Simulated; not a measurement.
# CH5BFN: atomisation energy from a Python script

How much energy holds CH5BFN together? Aim: an atomisation energy, for CH5BFN, run from a script.

Computed with the Python package of the program. Level of theory: PBE0+D3(BJ)/6-31G.

### 1 The system

Bond lengths: B1–N2 1.476 Å, N2–C3 1.464 Å, C3–F4 1.414 Å, B1–H5 1.192 Å, B1–H6 1.256 Å, N2–H7 1.075 Å, C3–H8 1.041 Å, C3–H9 1.168 Å. Angles: B1–N2–C3 108.8°, B1–N2–H7 106.8°, C3–N2–H7 109.3°, N2–B1–H5 125.3°, N2–B1–H6 119.3°, H5–B1–H6 115.3°, N2–C3–F4 109.1°, N2–C3–H8 111.9°, N2–C3–H9 106.1°, F4–C3–H8 114.8°, F4–C3–H9 106.8°, H8–C3–H9 107.6°.

The script holds or builds the structure itself.

### 2 The script

ch5bfn.py

```python
"""Atomisation energy of CH5BFN at the given geometry."""

from collections import Counter

import dft

BASIS_SET = "6-31G"
XC = "pbe0"
DISPERSION = "d3bj"


def energy_of(molecule, charge=0, unpaired=0):
    calc = (
        molecule.calculation()
        .basis(gaussian=BASIS_SET)
        .functional(XC, dispersion=DISPERSION)
        .scf(lower_state_search="light")
    )
    if charge:
        calc = calc.charge(charge)
    if unpaired:
        calc = calc.spin("collinear", total=unpaired)
    report = calc.run().report
    if report["published_state_doubts"]:
        print("  doubts:", report["published_state_doubts"])
    return report["free_energy_ev"]

GEOMETRY = """
B    -0.40930    1.04810   -0.69720
N     0.34010    0.50720    0.45410
C     0.04290   -0.92060    0.58120
F     0.62130   -1.61270   -0.50810
H    -0.28830    0.68950   -1.82790
H    -1.22560    1.98470   -0.51470
H     1.38420    0.63450    0.23220
H    -0.97450   -1.09480    0.71930
H     0.59770   -1.28220    1.54390
"""


def main() -> None:
    system = dft.Crystal.molecule()
    for line in GEOMETRY.strip().splitlines():
        symbol, *xyz = line.split()
        system = system.atom(symbol, [float(v) for v in xyz])

    # unpaired electrons of the ground-state atoms
    unpaired = {"B": 1, "N": 3, "C": 2, "F": 1, "H": 1}
    counts = Counter(site.symbol for site in system.cartesian_sites)
    atom_energy = {s: energy_of(dft.Crystal.molecule().atom(s, (0, 0, 0)), 0, unpaired[s]) for s in counts}
    whole = energy_of(system, 0, 0)
    for s, e in atom_energy.items():
        print(f"{s:2s} x{counts[s]}  {e:14.5f} eV")
    print(f"CH5BFN: {whole:.5f} eV")
    split = sum(counts[s] * e for s, e in atom_energy.items()) - whole
    print(f"atomisation energy (no zero-point term): {96.485332 * split:.1f} kJ/mol, {split / sum(counts.values()):.3f} eV an atom")


if __name__ == "__main__":
    main()
```

### 3 The run

Launch:

```sh
> python ch5bfn.py
```

The program printed:

```text
B  x1      -669.61540 eV
N  x1     -1483.68667 eV
C  x1     -1028.34818 eV
F  x1     -2710.86471 eV
H  x5       -13.58146 eV
CH5BFN: -5992.14777 eV
atomisation energy (no zero-point term): 3061.0 kJ/mol, 3.525 eV an atom
```

Wall time 1.7 s (1 thread of Arm Neoverse V2, shared host); peak memory 0.16 GiB.

### 4 What each run gave

From the records of these 6 runs:

| run | system | unpaired or total moment | energy (eV) | <S²> | SCF cycles | CPU time (s) |
| --- | --- | --- | --- | --- | --- | --- |
| 1 | B | 1 | -669.6154 | 0.75 | 11 | 0.08 |
| 2 | N | 3 | -1483.6867 | 3.75 | 11 | 0.07 |
| 3 | C | 2 | -1028.3482 | 2.00 | 10 | 0.07 |
| 4 | F | 1 | -2710.8647 | 0.75 | 11 | 0.08 |
| 5 | H | 1 | -13.5815 | 0.75 | 6 | 0.03 |
| 6 | CH5BFN | not set | -5992.1478 | 0.00 | 16 | 0.97 |

Totals carry meaning only in balanced differences at one level of theory.

### 5 Summary of results

| quantity | value |
| --- | --- |
| atomisation energy, no zero point | 3061.0 kJ/mol |
| runs compared | 6 |

Zero-point motion and spin-orbit terms of the atoms are left out, and both would lower it. 3061.0 kJ/mol from the electronic energies, without the zero-point term. The geometry is a force-field or estimated start, not a minimum of this method, and the basis set is short of its limit. All parts are taken at fixed geometry, without zero-point energy.
